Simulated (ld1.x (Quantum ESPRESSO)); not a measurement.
# Zinc: generating and testing a TM potential

Task: generate the file, and judge it by its errors in other configurations, its logarithmic derivatives, its ghosts and its cutoff.

Program: ld1.x (Quantum ESPRESSO) 7.5. Reference atom: LDA (PW92), scalar-relativistic, spherical and spin-unpolarised. All values are calculated.

## 1. Starting point

The settings as typed:

- element: zinc (Zn, Z = 30)
- type: norm-conserving Troullier–Martins (Kleinman–Bylander form)
- frozen core: [Ar]
- valence charge: 12
- reference configuration: 3d10 4s1.5 4p0 (charge +0.5)
- partial waves: 4p (bound, empty): rc 3.05 bohr; 3d (bound): rc 1.40 bohr; 4s (bound): rc 1.95 bohr
- local potential: the s channel
- core correction: not asked for

An earlier all-electron run gives the scale for the radii.

All-electron outer shells of the reference configuration (LDA (PW92), scalar-relativistic, ld1.x):

```json
{"shell": "3s", "level (eV)": "-133.29", "outermost node (bohr)": "0.28", "outermost maximum (bohr)": "0.59"}
{"shell": "3p", "level (eV)": "-87.93", "outermost node (bohr)": "0.25", "outermost maximum (bohr)": "0.59"}
{"shell": "3d", "level (eV)": "-15.06", "outermost node (bohr)": "–", "outermost maximum (bohr)": "0.56"}
{"shell": "4s", "level (eV)": "-10.14", "outermost node (bohr)": "0.85", "outermost maximum (bohr)": "2.04"}
{"shell": "4p", "level (eV)": "-4.42", "outermost node (bohr)": "0.92", "outermost maximum (bohr)": "2.71"}
```

## 2. Generating the potential

Input file Zn.in:

```
 &input
   title='Zn', zed=30., rel=1, dft='PW', iswitch=3,
   config='[Ar] 3d10 4s1.5 4p0',
   nld=3, rlderiv=3.30, eminld=-3.0, emaxld=5.0, deld=0.02
 /
 &inputp
   pseudotype=2, tm=.true., lloc=0,
   nlcc=.false.,
   file_pseudopw='Zn.UPF', file_wfcaegen='ae.wfc', file_wfcncgen='nc.wfc', file_beta='beta', file_chi='chi'
 /
3
4P  2  1   0.00   0.00  3.05  3.05  0.0
3D  3  2  10.00   0.00  1.40  1.40  0.0
4S  1  0   1.50   0.00  1.95  1.95  0.0
 &test
   configts(1)='3d10 4s1.5 4p0'
 /
```

Command:

```
ld1.x < Zn.in > Zn.out
```

What the program wrote to Zn.out (without the banner and most projector matrices):

```text
     Program LD1 v.7.5
     --------------------------- All-electron run ----------------------------

     Zn
     scalar relativistic calculation

     atomic number is 30.00
     dft =PW   lsd =0 sic =0 latt =0  beta=0.20 tr2=1.0E-14
     Exchange-correlation= PW
                           (   1   4   0   0   0   0   0)
     mesh =1201 r(mesh) =  99.36527 a.u. xmin = -7.00 dx = 0.01250
     1 Ry =  13.60569312 eV, c = 137.03599908

     n l     nl                  e(Ry)          e(Ha)          e(eV)
     1 0     1S 1( 2.00)      -699.1103      -349.5551     -9511.8796
     2 0     2S 1( 2.00)       -85.3142       -42.6571     -1160.7586
     2 1     2P 1( 6.00)       -74.0900       -37.0450     -1008.0463
     3 0     3S 1( 2.00)        -9.7965        -4.8982      -133.2880
     3 1     3P 1( 6.00)        -6.4627        -3.2314       -87.9301
     3 2     3D 1(10.00)        -1.1072        -0.5536       -15.0649
     4 0     4S 1( 1.50)        -0.7451        -0.3725       -10.1376
     4 1     4P 1( 0.00)        -0.3248        -0.1624        -4.4186

     final scf error:  7.4E-15 reached in  24 iterations

     Etot =   -3586.340570 Ry,   -1793.170285 Ha,  -48794.649228 eV

     Ekin =    3641.986430 Ry,    1820.993215 Ha,   49551.749722 eV
     Encl =   -8637.932410 Ry,   -4318.966205 Ha, -117525.057590 eV
     Eh   =    1546.921672 Ry,     773.460836 Ha,   21046.941560 eV
     Exc  =    -137.316262 Ry,     -68.658131 Ha,   -1868.282920 eV

     normalization and overlap integrals

     s(1S/1S) =  1.000000  <r> =   0.0504  <r2> =    0.0034  r(max) =   0.0329
     s(2S/2S) =  1.000000  <r> =   0.2266  <r2> =    0.0606  r(max) =   0.1894
     s(2P/2P) =  1.000000  <r> =   0.1985  <r2> =    0.0483  r(max) =   0.1513
     s(3S/3S) =  1.000000  <r> =   0.6825  <r2> =    0.5387  r(max) =   0.5908
     s(3P/3P) =  1.000000  <r> =   0.7143  <r2> =    0.6037  r(max) =   0.5908
     s(3D/3D) =  1.000000  <r> =   0.9051  <r2> =    1.1063  r(max) =   0.5620
     s(4S/4S) =  1.000000  <r> =   2.4910  <r2> =    7.1966  r(max) =   2.0366
     s(4P/4P) =  1.000000  <r> =   3.4372  <r2> =   13.9504  r(max) =   2.7150

     ------------------------ End of All-electron run ------------------------

     --------------------- Generating NC pseudopotential ---------------------

      Generating local pot.: lloc=0, matching radius rcloc =   1.9500

      Wfc   4P  rcut= 3.077  Using Troullier-Martins method

      Wfc   3D  rcut= 1.417  Using Troullier-Martins method

     ------------------- End of pseudopotential generation -------------------

     [... the all-electron block is printed once more ...]


     Computing logarithmic derivative in   3.29555
     Computing logarithmic derivative in   3.29555
     Computing the partial wave expansion
       no projector for channel:   0
     R is outside the sphere for l=    1 j= 0.00
     R is outside the sphere for l=    2 j= 0.00

     ---------------------- Testing the pseudopotential ----------------------

     Zn
     scalar relativistic calculation

     atomic number is 30.00   valence charge is 12.00
     dft =PW   lsd =0 sic =0 latt =0  beta=0.20 tr2=1.0E-14
     mesh =1201 r(mesh) =  99.36527 xmin = -7.00 dx = 0.01250

     n l     nl             e AE (Ry)        e PS (Ry)    De AE-PS (Ry)
     3 2     3D   1(10.00)       -1.10725       -1.10725        0.00000
     1 0     4S   1( 1.50)       -0.74510       -0.74510        0.00000
     2 1     4P   1( 0.00)       -0.32476       -0.32476        0.00000

     eps = 8.5E-16  iter = 15

     Etot =   -3586.340570 Ry,   -1793.170285 Ha,  -48794.649228 eV
     Etotps =  -119.473859 Ry,     -59.736929 Ha,   -1625.524655 eV

     Ekin =     158.747266 Ry,      79.373633 Ha,    2159.866590 eV
     Encl =    -188.344834 Ry,     -94.172417 Ha,   -2562.562009 eV
     Ehrt =     112.631740 Ry,      56.315870 Ha,    1532.432896 eV
     Ecxc =     -17.009135 Ry,      -8.504567 Ha,    -231.421071 eV
     Epseu=    -185.498897 Ry,     -92.749448 Ha,   -2523.841061 eV

     ---------------------- End of pseudopotential test ----------------------
```

Run time: 1.7 s. Hardware: 1 thread of Neoverse-V1, shared host. This counts the later configuration tests of the new file too.

All-electron and pseudo partial waves u(r) = r·R(r), from the program's wave files:

```tsv
r (bohr)	3d AE	3d PS	4p AE	4p PS
0.152	0.2826	0.0625	0.1078	0.0048
0.305	0.7610	0.3934	-0.0807	0.0192
0.458	0.9996	0.8691	-0.1969	0.0428
0.610	1.0309	1.1432	-0.1864	0.0744
0.762	0.9621	1.1151	-0.1070	0.1133
0.915	0.8581	0.9406	-0.0025	0.1584
1.068	0.7494	0.7718	0.1033	0.2078
1.220	0.6486	0.6506	0.1998	0.2596
1.372	0.5588	0.5588	0.2839	0.3120
1.525	0.4799	0.4799	0.3554	0.3634
1.678	0.4119	0.4119	0.4141	0.4115
1.830	0.3539	0.3539	0.4609	0.4543
1.982	0.3041	0.3041	0.4974	0.4906
2.135	0.2612	0.2612	0.5249	0.5198
2.288	0.2244	0.2244	0.5443	0.5413
2.440	0.1930	0.1930	0.5566	0.5552
2.592	0.1661	0.1661	0.5630	0.5625
2.745	0.1428	0.1428	0.5642	0.5641
2.898	0.1227	0.1227	0.5609	0.5609
3.050	0.1056	0.1056	0.5540	0.5540
3.202	0.0909	0.0909	0.5441	0.5441
3.355	0.0781	0.0781	0.5315	0.5315
3.508	0.0671	0.0671	0.5169	0.5169
3.660	0.0577	0.0577	0.5008	0.5008
3.812	0.0497	0.0497	0.4834	0.4834
3.965	0.0426	0.0426	0.4650	0.4650
```

## 3. Configuration tests

Input file Zn.test.in:

```
 &input
   title='Zn', zed=30., rel=1, dft='PW', iswitch=2,
   config='[Ar] 3d10 4s1.5 4p0'
 /
 &test
   file_pseudo='Zn.UPF', nconf=10,
   configts(1)='3d10 4s1.5 4p0',
   configts(2)='3d10 4s2 4p0',
   configts(3)='3d10 4s1 4p0',
   configts(4)='3d10 4s0 4p0',
   configts(5)='3d8 4s0 4p0',
   configts(6)='3d10 4s0 4p1',
   configts(7)='3d9 4s2 4p1',
   configts(8)='3d10 4s0 4p2',
   configts(9)='3d10 4s1.5 4p0', lsdts(9)=1,
   configts(10)='3d10 4s1 4p0', lsdts(10)=1
 /
```

Command:

```
ld1.x < Zn.test.in > Zn.test.out
```

Zn.test.out, the pseudopotential blocks, each with the warnings that came before it:

```text
     ---------------------- Testing the pseudopotential ----------------------

     Zn
     scalar relativistic calculation

     atomic number is 30.00   valence charge is 12.00
     dft =PW   lsd =0 sic =0 latt =0  beta=0.20 tr2=1.0E-14
     mesh =1201 r(mesh) =  99.36527 xmin = -7.00 dx = 0.01250

     n l     nl             e AE (Ry)        e PS (Ry)    De AE-PS (Ry)
     3 2     3D   1(10.00)       -1.10725       -1.10725        0.00000
     1 0     4S   1( 1.50)       -0.74510       -0.74510        0.00000
     2 1     4P   1( 0.00)       -0.32476       -0.32476        0.00000

     eps = 8.2E-15  iter = 12

     Etot =   -3586.340570 Ry,   -1793.170285 Ha,  -48794.649228 eV
     Etotps =  -119.473858 Ry,     -59.736929 Ha,   -1625.524644 eV

     Ekin =     158.747267 Ry,      79.373633 Ha,    2159.866593 eV
     Encl =    -188.344833 Ry,     -94.172417 Ha,   -2562.562004 eV
     Ehrt =     112.631740 Ry,      56.315870 Ha,    1532.432889 eV
     Ecxc =     -17.009135 Ry,      -8.504567 Ha,    -231.421070 eV
     Epseu=    -185.498896 Ry,     -92.749448 Ha,   -2523.841051 eV

     ---------------------- End of pseudopotential test ----------------------

     ---------------------- Testing the pseudopotential ----------------------

     Zn
     [...]
     n l     nl             e AE (Ry)        e PS (Ry)    De AE-PS (Ry)
     3 2     3D   1(10.00)       -0.76619       -0.76799        0.00180
     1 0     4S   1( 2.00)       -0.45713       -0.45713        0.00001
     2 1     4P   1( 0.00)       -0.09037       -0.09027       -0.00010

     eps = 2.4E-15  iter = 17

     Etot =   -3586.640087 Ry,   -1793.320044 Ha,  -48798.724372 eV
     Etotps =  -119.773415 Ry,     -59.886708 Ha,   -1629.600335 eV
     dEtot_ae =      -0.299518 Ry
     dEtot_ps =      -0.299558 Ry,   Delta E=       0.000040 Ry

     [...]
     ---------------------- End of pseudopotential test ----------------------

     ---------------------- Testing the pseudopotential ----------------------

     Zn
     [...]
     n l     nl             e AE (Ry)        e PS (Ry)    De AE-PS (Ry)
     3 2     3D   1(10.00)       -1.47890       -1.47681       -0.00209
     1 0     4S   1( 1.00)       -1.05408       -1.05404       -0.00004
     2 1     4P   1( 0.00)       -0.58749       -0.58779        0.00030

     eps = 1.6E-15  iter =  9

     Etot =   -3585.891572 Ry,   -1792.945786 Ha,  -48788.540306 eV
     Etotps =  -119.024825 Ry,     -59.512412 Ha,   -1619.415242 eV
     dEtot_ae =       0.448997 Ry
     dEtot_ps =       0.449033 Ry,   Delta E=      -0.000035 Ry

     [...]
     ---------------------- End of pseudopotential test ----------------------

     ---------------------- Testing the pseudopotential ----------------------

     Zn
     [...]
     n l     nl             e AE (Ry)        e PS (Ry)    De AE-PS (Ry)
     3 2     3D   1(10.00)       -2.29510       -2.28815       -0.00695  !
     1 0     4S   1( 0.00)       -1.70795       -1.70753       -0.00042
     2 1     4P   1( 0.00)       -1.15337       -1.15505        0.00168

     eps = 2.7E-16  iter =  7

     Etot =   -3584.512505 Ry,   -1792.256252 Ha,  -48769.777135 eV
     Etotps =  -117.645809 Ry,     -58.822905 Ha,   -1600.652776 eV
     dEtot_ae =       1.828065 Ry
     dEtot_ps =       1.828049 Ry,   Delta E=       0.000016 Ry

     [...]
     ---------------------- End of pseudopotential test ----------------------

     BEWARE! Errors in PS-KS equations
     Warning: n=3, l=2 expected 0 nodes, found 1
     ---------------------- Testing the pseudopotential ----------------------

     Zn
     [...]
     n l     nl             e AE (Ry)        e PS (Ry)    De AE-PS (Ry)
     3 2     3D   1( 8.00)       -5.41533       -5.53778        0.12246  !
     1 0     4S   1( 0.00)       -3.64154       -3.65322        0.01169  !
     2 1     4P   1( 0.00)       -2.87509       -2.87210       -0.00299

     eps = 8.3E-16  iter =  9

     Etot =   -3576.938342 Ry,   -1788.469171 Ha,  -48666.725407 eV
     Etotps =  -109.961809 Ry,     -54.980905 Ha,   -1496.106631 eV
     dEtot_ae =       9.402227 Ry
     dEtot_ps =       9.512049 Ry,   Delta E=      -0.109821 Ry

     [...]
     ---------------------- End of pseudopotential test ----------------------

     ---------------------- Testing the pseudopotential ----------------------

     Zn
     [...]
     n l     nl             e AE (Ry)        e PS (Ry)    De AE-PS (Ry)
     3 2     3D   1(10.00)       -1.60866       -1.60462       -0.00404
     1 0     4S   1( 0.00)       -1.13663       -1.13545       -0.00119
     2 1     4P   1( 1.00)       -0.65773       -0.65772       -0.00001

     eps = 9.4E-15  iter =  7

     Etot =   -3585.419453 Ry,   -1792.709726 Ha,  -48782.116793 eV
     Etotps =  -118.553416 Ry,     -59.276708 Ha,   -1613.001399 eV
     dEtot_ae =       0.921117 Ry
     dEtot_ps =       0.920442 Ry,   Delta E=       0.000675 Ry

     [...]
     ---------------------- End of pseudopotential test ----------------------

     ---------------------- Testing the pseudopotential ----------------------

     Zn
     [...]
     n l     nl             e AE (Ry)        e PS (Ry)    De AE-PS (Ry)
     3 2     3D   1( 9.00)       -1.35579       -1.40908        0.05329  !
     1 0     4S   1( 2.00)       -0.65185       -0.65037       -0.00149
     2 1     4P   1( 1.00)       -0.20160       -0.20039       -0.00120

     eps = 1.5E-15  iter = 19

     Etot =   -3585.731283 Ry,   -1792.865641 Ha,  -48786.359456 eV
     Etotps =  -118.838254 Ry,     -59.419127 Ha,   -1616.876810 eV
     dEtot_ae =       0.609287 Ry
     dEtot_ps =       0.635604 Ry,   Delta E=      -0.026317 Ry

     [...]
     ---------------------- End of pseudopotential test ----------------------

     ---------------------- Testing the pseudopotential ----------------------

     Zn
     [...]
     n l     nl             e AE (Ry)        e PS (Ry)    De AE-PS (Ry)
     3 2     3D   1(10.00)       -1.05823       -1.05624       -0.00199
     1 0     4S   1( 0.00)       -0.64226       -0.64125       -0.00101
     2 1     4P   1( 2.00)       -0.22009       -0.22001       -0.00008

     eps = 9.2E-15  iter = 13

     Etot =   -3585.849722 Ry,   -1792.924861 Ha,  -48787.970899 eV
     Etotps =  -118.983632 Ry,     -59.491816 Ha,   -1618.854784 eV
     dEtot_ae =       0.490848 Ry
     dEtot_ps =       0.490226 Ry,   Delta E=       0.000622 Ry

     [...]
     ---------------------- End of pseudopotential test ----------------------

     BEWARE! Errors in PS-KS equations
     ---------------------- Testing the pseudopotential ----------------------

     Zn
     [...]
     n l     nl             e AE (Ry)        e PS (Ry)    De AE-PS (Ry)
     3 2     3D   1( 5.00)       -1.10956       -1.10957        0.00001
     1 0     4S   1( 1.00)       -0.76019       -0.76055        0.00036
     2 1     4P   1( 0.00)       -0.33667       -0.33678        0.00010
     3 2     3D   2( 5.00)       -1.10307       -1.10295       -0.00011
     1 0     4S   2( 0.50)       -0.72745       -0.72700       -0.00045
     2 1     4P   2( 0.00)       -0.31076       -0.31061       -0.00015

     eps = 1.1E-15  iter = 16

     Etot =   -3586.344644 Ry,   -1793.172322 Ha,  -48794.704660 eV
     Etotps =  -119.478037 Ry,     -59.739019 Ha,   -1625.581512 eV
     dEtot_ae =      -0.004074 Ry
     dEtot_ps =      -0.004180 Ry,   Delta E=       0.000106 Ry

     [...]
     ---------------------- End of pseudopotential test ----------------------

     ---------------------- Testing the pseudopotential ----------------------

     Zn
     [...]
     n l     nl             e AE (Ry)        e PS (Ry)    De AE-PS (Ry)
     3 2     3D   1( 5.00)       -1.48199       -1.47982       -0.00218
     1 0     4S   1( 1.00)       -1.08654       -1.08729        0.00076
     2 1     4P   1( 0.00)       -0.61514       -0.61571        0.00057
     3 2     3D   2( 5.00)       -1.46724       -1.46463       -0.00261
     1 0     4S   2( 0.00)       -1.00705       -1.00567       -0.00138
     2 1     4P   2( 0.00)       -0.54592       -0.54564       -0.00028

     eps = 1.1E-15  iter = 14

     Etot =   -3585.911117 Ry,   -1792.955558 Ha,  -48788.806221 eV
     Etotps =  -119.044898 Ry,     -59.522449 Ha,   -1619.688352 eV
     dEtot_ae =       0.429453 Ry
     dEtot_ps =       0.428960 Ry,   Delta E=       0.000494 Ry

     [...]
     ---------------------- End of pseudopotential test ----------------------
```


Excitation and ionisation energies from 3d10 4s1.5 4p0, with the error of the potential. Spin-polarised rows fill open shells by Hund's rule and count from the unpolarised reference.

| valence configuration | charge | ΔE all-electron (eV) | error AE − PS (meV) |
| --- | --- | --- | --- |
| 3d10 4s2 4p0 | 0 | -4.075 | +0.5 |
| 3d10 4s1 4p0 | +1 | 6.109 | -0.5 |
| 3d10 4s0 4p0 | +2 | 24.872 | +0.2 |
| 3d10 4s0 4p1 | +1 | 12.532 | +9.2 |
| 3d9 4s2 4p1 | 0 | 8.290 | -358 |
| 3d10 4s0 4p2 | 0 | 6.678 | +8.5 |
| 3d10 4s1 4p0 (spin-polarised) | +1 | 5.843 | +6.7 |

## 4. Scattering by logarithmic derivatives

Taken from the files of the generation run. The phase is arctan(r·u′/u) with u = r·R, unwrapped, with energies in Ry. A pole is an energy at which the radial function vanishes at the test radius. The pseudo phase is shifted by a multiple of π to meet the all-electron one at the reference energy. Levels narrower than the energy grid can be missing from the poles. The last column is the largest difference on the grid between −1 and +1 Ry.

| channel | radius (bohr) | reference (Ry) | poles AE | poles PS | window around the reference with phases within 0.05 rad (Ry) | largest difference near zero (rad) |
| --- | --- | --- | --- | --- | --- | --- |
| s | 3.30 | -0.75 | -0.29, 4.02 | -0.29, 3.71 | below 1.2 | 0.013 |
| p | 3.30 | -0.32 | 0.50, 4.89 | 0.49 | below 2.1 | 0.002 |
| d | 3.30 | -1.11 | -1.09, 1.93 | -1.09, 2.21 | below 0.2 | 0.218 |

Phases (rad) along the scan:

```tsv
E (Ry)	d AE	d PS	s AE	s PS
-3.00	1.393	1.393	1.366	1.366
-2.52	1.377	1.377	1.337	1.337
-2.04	1.354	1.354	1.289	1.289
-1.56	1.317	1.317	1.187	1.186
-1.08	-1.660	-1.659	0.713	0.712
-0.60	-1.911	-1.907	-1.331	-1.331
-0.12	-2.084	-2.069	-1.637	-1.638
0.36	-2.715	-2.600	-1.770	-1.773
0.84	-4.149	-4.006	-1.938	-1.951
1.32	-4.547	-4.486	-2.415	-2.506
1.80	-4.687	-4.640	-3.866	-3.999
2.28	-4.775	-4.723	-4.404	-4.449
2.76	-4.863	-4.788	-4.561	-4.589
3.24	-5.010	-4.857	-4.638	-4.662
3.72	-5.524	-4.960	-4.688	-4.713
4.20	-7.194	-5.203	-4.726	-4.758
4.68	-7.607	-6.303	-4.762	-4.807
```

## 5. Plane-wave convergence, by spherical Bessel functions

This step uses the generator's waves and projectors in a separate script. Basis: spherical Bessel functions vanishing at 20 bohr, q² up to the cutoff; potential fixed at the reference.

All-electron valence levels (Ry): 4p -0.3248, 3d -1.1073, 4s -0.7451. The lowest levels of each channel (Ry) by cutoff; the last column sums, over occupied levels, occupation times the distance from the level at 400 Ry. A positive value at high cutoff is not a bound level.

```tsv
cutoff (Ry)	p #1	d #1	s #1	f #1	Σ f·Δε (mRy)
8	-0.3244	-0.0348	-0.7311	0.0382	10745.5
21	-0.3248	-0.0350	-0.7427	0.0382	10726.4
50	-0.3248	-0.0476	-0.7450	0.0382	10596.9
90	-0.3248	-1.0071	-0.7451	0.0382	1001.4
140	-0.3248	-1.1065	-0.7451	0.0382	7.4
180	-0.3248	-1.1068	-0.7451	0.0382	4.7
260	-0.3248	-1.1072	-0.7451	0.0382	0.4
350	-0.3248	-1.1073	-0.7451	0.0382	0.0
400	-0.3248	-1.1073	-0.7451	0.0382	0.0
```

The sum stays within 10 mRy from 140 Ry and within 1 mRy from 260 Ry. The sum leaves out empty levels, which can need more. Ghost test: no level below the all-electron spectrum of its channel (p, d, s, f tested).

## 6. Summary of results

| quantity | value |
| --- | --- |
| cutoffs for 10 and 1 mRy, occupied levels | 140 Ry and 260 Ry |
| bound ghosts | none found |
| largest test error (AE − PS), unpolarised tests | -358 meV, for 3d9 4s2 4p1 (2 tests unsolved) |
| largest phase difference near zero energy, channels read | 0.218 rad |

By total energies transferability is poor: the largest error is 358 meV on 8.3 eV, for 3d9 4s2 4p1. Of the tests 2 gave no usable energy difference, which is a warning in itself. The potential is very hard: the looser tolerance needs 140 Ry. The slowest occupied level is 3d: taken alone it needs 140 Ry to come within 1 mRy, against 30 Ry for 4s. No bound ghost shows below the valence levels. Near zero energy the largest phase difference among the channels read is 0.22 rad, in the d channel. These are tests on the free atom; a crystal test is still owed.
